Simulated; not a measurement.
**SnTeO3: a trial structure relaxed**

Aim: relax a trial structure of SnTeO3 and see where it ends.

Program: an electronic-structure code. Level of theory: DFT PBE, scalar-relativistic, plane waves, PAW. These are calculated values, not measurements.

### Step 1. The structure to begin with

The structure is orthorhombic, space group Cmmm (No. 65). Conventional cell: a = 5.712 Å, b = 6.328 Å, c = 4.023 Å, α = 90.00°, β = 90.00°, γ = 90.00°. Around Sn (site symmetry mmm) lie 6 O at 2.01 to 2.13 Å. Around Te (site symmetry mmm) lie 12 O at 2.86 to 3.16 Å. O (site symmetry mmm) is surrounded by 2 Sn at 2.01 Å. O (site symmetry 2/m) has 2 Sn at 2.13 Å as nearest neighbours.

Structure file:

```cif
data_structure
_symmetry_space_group_name_H-M 'Cmmm'
_symmetry_Int_Tables_number 65
_cell_length_a 5.7122
_cell_length_b 6.3281
_cell_length_c 4.0234
_cell_angle_alpha 90.000
_cell_angle_beta 90.000
_cell_angle_gamma 90.000
_cell_volume 145.44
loop_
_atom_site_label
_atom_site_type_symbol
_atom_site_symmetry_multiplicity
_atom_site_Wyckoff_symbol
_atom_site_fract_x
_atom_site_fract_y
_atom_site_fract_z
_atom_site_occupancy
Sn1 Sn 2 a 0.00000 0.00000 0.00000 1
Te1 Te 2 c 0.50000 0.00000 0.50000 1
O1 O 2 d 0.00000 0.00000 0.50000 1
O2 O 4 e 0.25000 0.25000 0.00000 1
```

Recipe of the guess: species swapped into a database cell of NaIO3 (Cmmm, No. 65), with Sn on the Na sites and Te on the I sites. Its size is a rough estimate.

### Step 2. A first look at the guess

Contents of input.yaml:

```yaml
crystal:
  lattice:
    - [2.85610066, -3.16406276, 0.0]
    - [2.85610066, 3.16406276, 0.0]
    - [0.0, 0.0, 4.02337677]
  atoms:
    - { symbol: Sn, position: [0.0, 0.0, 0.0] }
    - { symbol: Te, position: [0.5, 0.5, 0.5] }
    - { symbol: O, position: [0.0, 0.0, 0.5] }
    - { symbol: O, position: [0.0, 0.5, 0.0] }
    - { symbol: O, position: [0.5, 0.0, 0.0] }
basis:
  ecutwfc: 420
kpoints:
  mp_grid: { grid: [4, 4, 4] }
hamiltonian:
  xc: pbe
scf:
  occupations: { method: gaussian, width: 0.1 }
  lower_state_search: "off"
output:
  forces: true
  stress: true
  eigenvalues: true
```

Run with:

```sh
> dft run input.yaml --threads 1 --pin off --max-ram 2560MiB --backend cpu --events-out ev --progress --plain --runs-dir out
```

The program printed, shortened:

```text
[...]
SCF converged after 7 iterations
Free energy (F): -14701.824828 eV
[...]
E sigma→0 (E₀):  -14701.817584 eV
Entropy (-TS):   -0.014488 eV (-2.898 meV/atom)
Fermi energy:    10.414587 eV
[...]
--- Forces (eV/Å), atoms counted from 1 ---
  atom   1  Sn     0.00000000     0.00000000     0.00000000
  atom   2  Te    -0.00000000     0.00000000     0.00000000
  atom   3  O     -0.00000000     0.00000000     0.00000000
  atom   4  O      0.00000000    -0.00000000     0.00000000
  atom   5  O      0.00000000    -0.00000000     0.00000000
[...]
--- Stress (GPa, compression-positive) ---
       -1.115748       0.000000       0.000000
        0.000000     -10.198816       0.000000
        0.000000       0.000000       0.378890
  P = ⅓ Tr σ = -3.6452 GPa (-36.452 kbar)
--- Band table (eV; the first three rows and the last of 21) ---
[...]
```

It took 5 s on 1 thread of Intel Xeon at 2.50GHz (Skylake/Cascade Lake), shared host; peak memory 0.38 GiB.

The probe gives pressure -3.6 GPa, largest force 0.00 eV/Å, gap on this mesh none (metal). The relaxation goes to the converged mesh at once.

### Step 3. Relaxation on the finer mesh

input.yaml: that of step 2 with these lines changed.

```diff
@@ -14,3 +14,3 @@
 kpoints:
-  mp_grid: { grid: [4, 4, 4] }
+  mp_grid: { grid: [10, 10, 10] }
 hamiltonian:
@@ -19,3 +19,2 @@
   occupations: { method: gaussian, width: 0.1 }
-  lower_state_search: "off"
 output:
@@ -24 +23,6 @@
   eigenvalues: true
+relax:
+  adjacent_minimum: "off"
+  f_tol: 0.01
+  max_steps: 80
+  cell: { stress_tol: 0.05 }
```

Run with:

```sh
> dft run input.yaml --threads 1 --pin off --max-ram 2560MiB --backend cpu --events-out ev --progress --plain --runs-dir out
```

The program printed:

```text
Warning: RAYON_NUM_THREADS=1 ignored (pool sized by the plan → 1); use --threads N
Engine: dft, x86_64-unknown-linux-gnu
Pseudopotentials: kind: paw
Pseudopotential: Sn, paw, valence charge 14, recommended cutoff 420 eV (normal), Sn.paw
Pseudopotential: Te, paw, valence charge 16, recommended cutoff 420 eV (normal), Te.paw
Pseudopotential: O, paw, valence charge 6, recommended cutoff 420 eV (normal), O.paw
Functional definition: PBE
  parameter kappa = 0.804
  parameter beta = 0.06672455060314922
  exchange = pbe_x(kappa = kappa, mu = beta*pi^2/3)
  correlation = pbe_c(beta = beta)
Crystal: 5 atoms, lattice volume = 72.718 Å³
Basis set: ecut = 420 eV, 1435 PW (Γ), exchange–correlation on 60×60×54 points (8 copies of the dense FFT grid, shifted against one another)
Bands: 29, of which v1, the nominal top of the filled ones, is band 24 counted from 1 (23 counted from 0)
Symmetry: 8 space group operations
Space group: Cmmm (ITA 65), of the structure as read, at distance tolerance 4.2e-5 Å
k-points: 186 of 1000
Non-local potential: Sn, projectors of the file, l = 0: 2, l = 1: 2, l = 2: 2, l = 3: 2
Non-local potential: Te, projectors of the file, l = 0: 2, l = 1: 2, l = 2: 2, l = 3: 2
Non-local potential: O, projectors of the file, l = 0: 2, l = 1: 2, l = 2: 1
PAW form: soft (Blöchl's): semilocal exchange-correlation on the pseudo side does not see the compensation charge
PAW one-centre angular grid: Sn, 590 points (default); XC on 64 Gauss nodes
PAW one-centre angular grid: Te, 590 points (default); XC on 64 Gauss nodes
PAW one-centre angular grid: O, 110 points (default); XC on 64 Gauss nodes
Initial density: superposition of atomic densities (neutral atoms: chi_scale 0, normalization atom), corrected by the library's trained network
Initial wavefunctions: pseudopotential atomic-orbital guess
Functional: x = pbe(κ = 0.804, μ = 0.2195149727645171), c = pbe(β = 0.06672455060314922)
SCF iter   1: F=—  HF=-14701.873561 eV  |F-HF|=—  |Δ(HF+E_count)|=         —  Δρ=4.36e-3  dr2=1.65e-2  ethr=1.77e-3  ⟨swp⟩=6.5  Hψ=25720  notcnv=0
preconditioner: auto → Kerker (q_TF=auto, 2.546 Å⁻¹)  [metal: Δε(μ)=0.013 eV  Ē_g=14.921 eV  σ=0.100 eV  W_gap=0.07  n_scr=22 (ndim 8)  ℏωp=26.8 eV  f_vac=0.000  D(μ)=1.87/eV (n_scr^D=16)]
SCF iter   2: F=—  HF=-14701.871358 eV  |F-HF|=—  |Δ(HF+E_count)|=   2.20e-3  Δρ=2.15e-3  dr2=4.90e-3  ethr=3.44e-5  ⟨swp⟩=1.0  Hψ=6891  notcnv=0
SCF iter   3: F=—  HF=-14701.870674 eV  |F-HF|=—  |Δ(HF+E_count)|=   6.84e-4  Δρ=4.05e-4  dr2=2.03e-4  ethr=1.02e-5  ⟨swp⟩=1.9  Hψ=6499  notcnv=0
SCF iter   4: F=—  HF=-14701.870651 eV  |F-HF|=—  |Δ(HF+E_count)|=   2.31e-5  Δρ=1.17e-4  dr2=1.15e-5  ethr=4.23e-7  ⟨swp⟩=2.5  Hψ=9423  notcnv=0
SCF iter   5: F=—  HF=-14701.870651 eV  |F-HF|=—  |Δ(HF+E_count)|=   1.70e-8  Δρ=5.07e-5  dr2=1.88e-6  ethr=2.39e-8  ⟨swp⟩=2.1  Hψ=9387  notcnv=0
SCF iter   6: F=-14701.870652 eV  HF=-14701.870652 eV  |F-HF|=2.70e-9  |Δ(HF+E_count)|=   6.75e-7  Δρ=1.00e-5  dr2=9.85e-8  ethr=2.08e-10  ⟨swp⟩=6.2  Hψ=26540  notcnv=0
SCF 1 converged in 6 iterations: F = -14701.870652 eV  dr2 = 9.85e-8
relax step   1: F+E_penalty+E_count = -14701.87065182 eV  Δ(F+E_penalty+E_count) = +0.000e0 eV  max|allowed force component| = 4.055e-29 eV/Å  Δτ_max = 0.0000 Å  P = -3.515 GPa  Ω = 72.718 Å³  (6 SCF iters, dr2 threshold 1.00e-7 eV, accepted)
Crystal: 5 atoms, lattice volume = 70.680 Å³
Basis set: ecut = 420 eV, 1363 PW (Γ), exchange–correlation on 60×60×54 points (8 copies of the dense FFT grid, shifted against one another)
Initial density: handed on by an earlier stage of this run
Initial wavefunctions: those handed on with the density
iter 1 solved again at ethr=1.05e-4 eV; its pass at ethr=3.10e-3 eV (dr2=5.03e-2 eV) is discarded
SCF iter   1: F=—  HF=-14702.043104 eV  |F-HF|=—  |Δ(HF+E_count)|=         —  Δρ=1.06e-2  dr2=5.00e-2  ethr=1.05e-4  ⟨swp⟩=1.7  Hψ=29999  notcnv=0
preconditioner: auto → Kerker (q_TF=auto, 2.558 Å⁻¹)  [metal: Δε(μ)=0.018 eV  Ē_g=15.220 eV  σ=0.100 eV  W_gap=0.10  n_scr=18 (ndim 8)  ℏωp=27.2 eV  f_vac=0.000  D(μ)=1.49/eV (n_scr^D=6)]
SCF iter   2: F=—  HF=-14702.035717 eV  |F-HF|=—  |Δ(HF+E_count)|=   7.39e-3  Δρ=5.00e-3  dr2=1.18e-2  ethr=1.04e-4  ⟨swp⟩=1.0  Hψ=5394  notcnv=0
SCF iter   3: F=—  HF=-14702.033730 eV  |F-HF|=—  |Δ(HF+E_count)|=   1.99e-3  Δρ=7.78e-4  dr2=4.04e-4  ethr=2.46e-5  ⟨swp⟩=2.1  Hψ=6613  notcnv=0
SCF iter   4: F=—  HF=-14702.033774 eV  |F-HF|=—  |Δ(HF+E_count)|=   4.39e-5  Δρ=2.57e-4  dr2=5.12e-5  ethr=8.41e-7  ⟨swp⟩=2.3  Hψ=8380  notcnv=0
SCF iter   5: F=—  HF=-14702.033771 eV  |F-HF|=—  |Δ(HF+E_count)|=   3.23e-6  Δρ=7.29e-5  dr2=4.12e-6  ethr=1.07e-7  ⟨swp⟩=2.7  Hψ=9918  notcnv=0
SCF iter   6: F=—  HF=-14702.033771 eV  |F-HF|=—  |Δ(HF+E_count)|=   8.06e-8  Δρ=2.98e-5  dr2=6.32e-7  ethr=1.04e-9  ⟨swp⟩=7.8  Hψ=26492  notcnv=0
SCF iter   7: F=-14702.033771 eV  HF=-14702.033771 eV  |F-HF|=3.26e-10  |Δ(HF+E_count)|=   2.69e-8  Δρ=5.45e-6  dr2=1.70e-8  ethr=1.04e-9  ⟨swp⟩=5.0  Hψ=18421  notcnv=0
SCF 2 converged in 7 iterations: F = -14702.033771 eV  dr2 = 1.70e-8
relax step   2: F+E_penalty+E_count = -14702.03377066 eV  Δ(F+E_penalty+E_count) = -1.631e-1 eV  max|allowed force component| = 2.903e-29 eV/Å  Δτ_max = 0.0000 Å  P = -0.315 GPa  Ω = 70.680 Å³  energy of the carried Pulay correction = +8.457e-3 eV  (7 SCF iters, dr2 threshold 5.00e-7 eV, accepted)
Crystal: 5 atoms, lattice volume = 70.126 Å³
Basis set: ecut = 420 eV, 1357 PW (Γ), exchange–correlation on 60×60×54 points (8 copies of the dense FFT grid, shifted against one another)
iter 1 solved again at ethr=1.16e-4 eV; its pass at ethr=3.10e-3 eV (dr2=5.57e-2 eV) is discarded
SCF iter   1: F=—  HF=-14702.076044 eV  |F-HF|=—  |Δ(HF+E_count)|=         —  Δρ=9.29e-3  dr2=5.45e-2  ethr=1.16e-4  ⟨swp⟩=1.2  Hψ=29234  notcnv=0
preconditioner: auto → Kerker (q_TF=auto, 2.561 Å⁻¹)  [metal: Δε(μ)=0.021 eV  Ē_g=15.274 eV  σ=0.100 eV  W_gap=0.12  n_scr=18 (ndim 8)  ℏωp=27.3 eV  f_vac=0.000  D(μ)=1.42/eV (n_scr^D=6)]
SCF iter   2: F=—  HF=-14702.069217 eV  |F-HF|=—  |Δ(HF+E_count)|=   6.83e-3  Δρ=4.08e-3  dr2=1.24e-2  ethr=1.13e-4  ⟨swp⟩=1.0  Hψ=5399  notcnv=0
SCF iter   3: F=—  HF=-14702.067482 eV  |F-HF|=—  |Δ(HF+E_count)|=   1.74e-3  Δρ=6.78e-4  dr2=3.08e-4  ethr=2.59e-5  ⟨swp⟩=2.0  Hψ=6186  notcnv=0
SCF iter   4: F=—  HF=-14702.067550 eV  |F-HF|=—  |Δ(HF+E_count)|=   6.80e-5  Δρ=2.42e-4  dr2=4.95e-5  ethr=6.41e-7  ⟨swp⟩=2.0  Hψ=7859  notcnv=0
SCF iter   5: F=—  HF=-14702.067545 eV  |F-HF|=—  |Δ(HF+E_count)|=   4.58e-6  Δρ=7.50e-5  dr2=3.40e-6  ethr=1.03e-7  ⟨swp⟩=2.6  Hψ=9252  notcnv=0
SCF iter   6: F=—  HF=-14702.067545 eV  |F-HF|=—  |Δ(HF+E_count)|=   1.11e-7  Δρ=2.98e-5  dr2=5.71e-7  ethr=1.04e-9  ⟨swp⟩=7.5  Hψ=26837  notcnv=0
SCF iter   7: F=-14702.067545 eV  HF=-14702.067545 eV  |F-HF|=2.76e-9  |Δ(HF+E_count)|=   5.39e-9  Δρ=4.85e-6  dr2=2.04e-8  ethr=1.04e-9  ⟨swp⟩=5.0  Hψ=18476  notcnv=0
SCF 3 converged in 7 iterations: F = -14702.067545 eV  dr2 = 2.04e-8
relax step   3: F+E_penalty+E_count = -14702.06754504 eV  Δ(F+E_penalty+E_count) = -3.377e-2 eV  max|allowed force component| = 2.524e-30 eV/Å  Δτ_max = 0.0000 Å  P = +0.445 GPa  Ω = 70.126 Å³  energy of the carried Pulay correction = +1.118e-2 eV  (7 SCF iters, dr2 threshold 5.00e-7 eV, accepted)
[... 10 lines left out ...]
relax step   4: F+E_penalty+E_count = -14702.07053813 eV  Δ(F+E_penalty+E_count) = -2.993e-3 eV  max|allowed force component| = 1.010e-29 eV/Å  Δτ_max = 0.0000 Å  P = -0.078 GPa  Ω = 70.376 Å³  energy of the carried Pulay correction = +1.027e-2 eV  (6 SCF iters, dr2 threshold 5.00e-7 eV, accepted)
[... 12 lines left out ...]
relax step   5: F+E_penalty+E_count = -14702.07070162 eV  Δ(F+E_penalty+E_count) = -1.635e-4 eV  max|allowed force component| = 5.680e-30 eV/Å  Δτ_max = 0.0000 Å  P = +0.003 GPa  Ω = 70.336 Å³  energy of the carried Pulay correction = +1.042e-2 eV  (6 SCF iters, dr2 threshold 1.81e-8 eV, accepted)
[... 11 lines left out ...]
relax step   6: F+E_penalty+E_count = -14702.07019055 eV  Δ(F+E_penalty+E_count) = +5.111e-4 eV  max|allowed force component| = 2.524e-30 eV/Å  Δτ_max = 0.0000 Å  P = -0.043 GPa  Ω = 70.336 Å³  stress off target by 4.28e-1 GPa  SCF on the basis re-selected at this cell (its energy is not comparable with the rows above)  (6 SCF iters)
[... 13 lines left out ...]
relax step   7: F+E_penalty+E_count = -14702.07070836 eV  Δ(F+E_penalty+E_count) = -5.178e-4 eV  max|allowed force component| = 4.418e-30 eV/Å  Δτ_max = 0.0000 Å  P = +0.012 GPa  Ω = 70.308 Å³  energy of the carried Pulay correction = +1.135e-4 eV  (6 SCF iters, dr2 threshold 4.58e-7 eV, accepted)
iter 1 solved again at ethr=5.13e-8 eV; its pass at ethr=3.10e-3 eV (dr2=2.46e-5 eV) is discarded
SCF iter   1: F=—  HF=-14702.070617 eV  |F-HF|=—  |Δ(HF+E_count)|=         —  Δρ=7.51e-5  dr2=1.42e-7  ethr=5.13e-8  ⟨swp⟩=3.3  Hψ=41299  notcnv=0
preconditioner: auto → Kerker (q_TF=auto, 2.560 Å⁻¹)  [metal: Δε(μ)=0.003 eV  Ē_g=15.249 eV  σ=0.100 eV  W_gap=0.01  n_scr=18 (ndim 8)  ℏωp=27.3 eV  f_vac=0.000  D(μ)=1.40/eV (n_scr^D=6)]
SCF iter   2: F=—  HF=-14702.070613 eV  |F-HF|=—  |Δ(HF+E_count)|=   3.92e-6  Δρ=3.81e-5  dr2=3.45e-8  ethr=2.97e-10  ⟨swp⟩=3.0  Hψ=10558  notcnv=0
SCF iter   3: F=—  HF=-14702.070619 eV  |F-HF|=—  |Δ(HF+E_count)|=   6.40e-6  Δρ=1.03e-5  dr2=2.78e-9  ethr=7.18e-11  ⟨swp⟩=2.1  Hψ=7329  notcnv=0
SCF iter   4: F=—  HF=-14702.070619 eV  |F-HF|=—  |Δ(HF+E_count)|=   4.92e-7  Δρ=5.12e-7  dr2=1.61e-10  ethr=5.80e-12  ⟨swp⟩=2.0  Hψ=8034  notcnv=0
iter 5 did not close the SCF: its close was put off for the readings that it lacked (scf_convergence_deferred on its scf_iter line)
SCF iter   5: F=-14702.070619 eV  HF=-14702.070619 eV  |F-HF|=1.82e-12  |Δ(HF+E_count)|=  8.00e-11  Δρ=1.50e-7  dr2=2.89e-11  ethr=1.00e-12  ⟨swp⟩=1.0  Hψ=5399  notcnv=0
SCF iter   6: F=-14702.070619 eV  HF=-14702.070619 eV  |F-HF|=0.00e0  |Δ(HF+E_count)|=  3.64e-12  Δρ=5.99e-8  dr2=2.22e-12  ethr=1.00e-12  ⟨swp⟩=4.1  Hψ=21365  notcnv=0
SCF 8 converged in 6 iterations: F = -14702.070619 eV  dr2 = 2.22e-12
relax step   8: F+E_penalty+E_count = -14702.07061949 eV  Δ(F+E_penalty+E_count) = +8.887e-5 eV  max|allowed force component| = 4.733e-30 eV/Å  Δτ_max = 0.0000 Å  P = +0.011 GPa  Ω = 70.308 Å³  stress off target by 3.66e-2 GPa  SCF on the basis re-selected at this cell (its energy is not comparable with the rows above)  (6 SCF iters)
basis re-selected at this cell: Δ(F+E_penalty+E_count) = +8.887e-5 eV, ΔP = -0.002 GPa vs the last step (what re-selecting the basis moved, of the pressure what is left beyond the Pulay correction that the steps carried, after the strain that the cell walked since its last selection, with what the two solves' SCF thresholds leave and, on support functions, any second-order correction that the steps lacked; it is no measure of the basis error at this ecutwfc). This SCF's stress stands 3.66e-2 GPa from its target on what of the cell is left free (relax.cell.stress_tol is 5.00e-2 GPa) and its largest allowed force component is 4.73e-30 eV/Å (relax.f_tol is 1.00e-2 eV/Å): within both
SCF converged after 6 iterations
Free energy (F): -14702.070619 eV
Harris-Foulkes:  -14702.070619 eV  (|F-HF|=0.00e0)
Internal energy: -14702.063620 eV  (E = F + TS)
E sigma→0 (E₀):  -14702.067120 eV
Entropy (-TS):   -0.007000 eV (-1.400 meV/atom)
Fermi energy:    11.090415 eV
--- Per-component energies (eV) ---
  E_band       = -278.866255
  E_kinetic    = 889.424471
  E_local      = -2567.398220  (includes V_loc(G=0)·N_el)
  E_nonlocal   = -195.800194
  E_hartree    = 1464.372721
  E_xc         = -722.940513
  E_vxc        = -476.735366  (∫ρ·V_xc dr)
  E_paw        = -9282.166673  (= ΣΔE_a)
  E_vpaw       = -857.109359  (= ΣTr[D̂ρ^β])
  E_aug_tail   = 0.006968  (compensation charges beyond the density's cutoff)
  E_ewald      = -4287.562179
  E_smearing   = -0.007000  (= −TS)
  E_closure    = 0.000000  (closes the sum)
  Σ components = -14702.070619   (vs F -14702.070619, Δ=0.00e0)
--- Forces (eV/Å), atoms counted from 1 ---
  atom   1  Sn     0.00000000     0.00000000     0.00000000
  atom   2  Te    -0.00000000     0.00000000     0.00000000
  atom   3  O      0.00000000     0.00000000     0.00000000
  atom   4  O      0.00000000     0.00000000     0.00000000
  atom   5  O     -0.00000000     0.00000000     0.00000000
  max |Σ_I F_I| component: 7.89e-30 eV/Å
--- Stress (GPa, compression-positive) ---
        0.036602       0.000000       0.000000
        0.000000      -0.034757       0.000000
        0.000000       0.000000       0.029838
  P = ⅓ Tr σ = 0.0106 GPa (0.106 kbar)
--- Band table (eV; the first three rows and the last of 186) ---
  k-point 0: bands = ["-26.9695", "-26.9694", "-26.9666", "-26.9665", "-26.9664", "-11.3247", "-11.3237", "-10.4778", "-10.4777", "-10.4774", "-8.8606", "-5.6807", "-5.6794", "0.1589", "4.0834", "4.0836", "4.0843", "7.5465", "7.5466", "7.5479", "8.1890", "8.1901", "8.1907", "10.3210", "12.3254", "12.3287", "12.3306", "17.4049", "17.4065"]
  k-point 1: bands = ["-26.9694", "-26.9693", "-26.9667", "-26.9665", "-26.9664", "-11.3234", "-11.2962", "-10.4794", "-10.4790", "-10.4777", "-8.8194", "-5.8016", "-5.6794", "0.1068", "4.1299", "4.1307", "4.1760", "7.4542", "7.5325", "7.5330", "8.1506", "8.1703", "8.1726", "10.6261", "12.0924", "12.2391", "12.2445", "17.5489", "17.7070"]
  k-point 2: bands = ["-26.9694", "-26.9687", "-26.9668", "-26.9666", "-26.9664", "-11.3228", "-11.2205", "-10.4837", "-10.4833", "-10.4776", "-8.6921", "-6.1389", "-5.6760", "-0.0154", "4.2595", "4.2599", "4.3776", "7.3549", "7.4690", "7.4710", "8.0495", "8.1388", "8.1428", "10.9952", "11.9116", "12.0249", "12.0308", "17.9371", "18.4448"]
  k-point 185: bands = ["-26.9678", "-26.9677", "-26.9676", "-26.9660", "-26.9659", "-10.7396", "-10.7393", "-10.5129", "-10.5128", "-10.5125", "-7.3857", "-7.3855", "-7.3836", "0.1930", "0.5377", "5.0193", "5.0196", "5.0203", "8.3917", "8.3924", "9.1348", "9.1349", "9.1361", "12.4025", "12.4048", "12.4063", "16.0100", "16.0175", "16.0201"]
--- Relaxed structure (6 steps of the walk, 6 accepted, 2 SCFs on fresh bases) ---
  F+E_penalty+E_count = -14702.07061949 eV   max|allowed force component| = 4.733e-30 eV/Å   (the final SCF, on the basis selected at the relaxed cell)
  cell:  # Å, volume = 70.3082 Å³
    - [2.917682074946644, -2.919651295687441, 0.0]
    - [2.917682074946644, 2.919651295687441, 0.0]
    - [0.0, 0.0, 4.126739062583449]
  atoms:
    - { symbol: Sn, position: [9.92692225121165e-35, 1.878995302477401e-36, 0.0] }
    - { symbol: Te, position: [0.5, 0.5, 0.5] }
    - { symbol: O, position: [1.0769824066333266e-34, 1.0308013453693557e-35, 0.5] }
    - { symbol: O, position: [0.0, 0.5, 0.0] }
    - { symbol: O, position: [0.5, 0.0, 0.0] }
```

It took 5.8 min on 1 thread of Intel Xeon at 2.50GHz (Skylake/Cascade Lake), shared host; peak memory 0.61 GiB.

The steps of the relaxation:

```csv
step,energy from step 1 (eV/cell),largest force component (eV/Å),pressure (GPa),volume (Å³)
1,0.0000,0.0000,-3.52,72.72
2,-0.1631,0.0000,-0.31,70.68
3,-0.1969,0.0000,0.44,70.13
4,-0.1999,0.0000,-0.08,70.38
5,-0.2001,0.0000,0.00,70.34
6,-0.1995,0.0000,-0.04,70.34
7,-0.2001,0.0000,0.01,70.31
8,-0.2000,0.0000,0.01,70.31
```

Step 1 is the start. Steps 6, 8 each repeat the geometry before them on a plane-wave basis chosen anew, so the energy can jump there without any move.

Lengths and angles in the start's conventional setting:

|  | before | after | change |
| --- | --- | --- | --- |
| a (Å) | 5.712 | 5.835 | +2.2 % |
| b (Å) | 6.328 | 5.839 | -7.7 % |
| c (Å) | 4.023 | 4.127 | +2.6 % |
| volume (Å³/atom) | 14.54 | 14.06 | -3.3 % |
| shortest distance (Å) | 2.012 | 2.063 | +2.6 % |
| space group (0.01 Å) | Cmmm | Pm-3m | changed |

Forces and stress were held to the start's 8 operations: a distortion of lower symmetry was not tested.

### Step 4. Results

| quantity | value |
| --- | --- |
| symmetry at the end (tolerance 0.05 Å) | space group Pm-3m (No. 221) |
| conventional cell | a = 4.127 Å, b = 4.127 Å, c = 4.127 Å, α = 90.00°, β = 90.00°, γ = 90.00° |
| volume | 14.06 Å³/atom |
| energy over the elements (uncorrected; H, N, O, F and Cl as molecules), grey Sn | -0.60 eV/atom |
| gap on the mesh | none (metal) |

The symmetry goes from space group Cmmm (No. 65) to space group Pm-3m (No. 221) (read at 0.05 Å; 0.001 Å gives Cmmm (No. 65)), and the volume per atom shrinks by 3.3 % from the first guess. It lies below the elements, which doesn't yet make it stable: competing phases were not computed in this session. No finished test with a distortion of lower symmetry is shown, so the end may be a saddle point. Spin-orbit coupling is left out for Te.
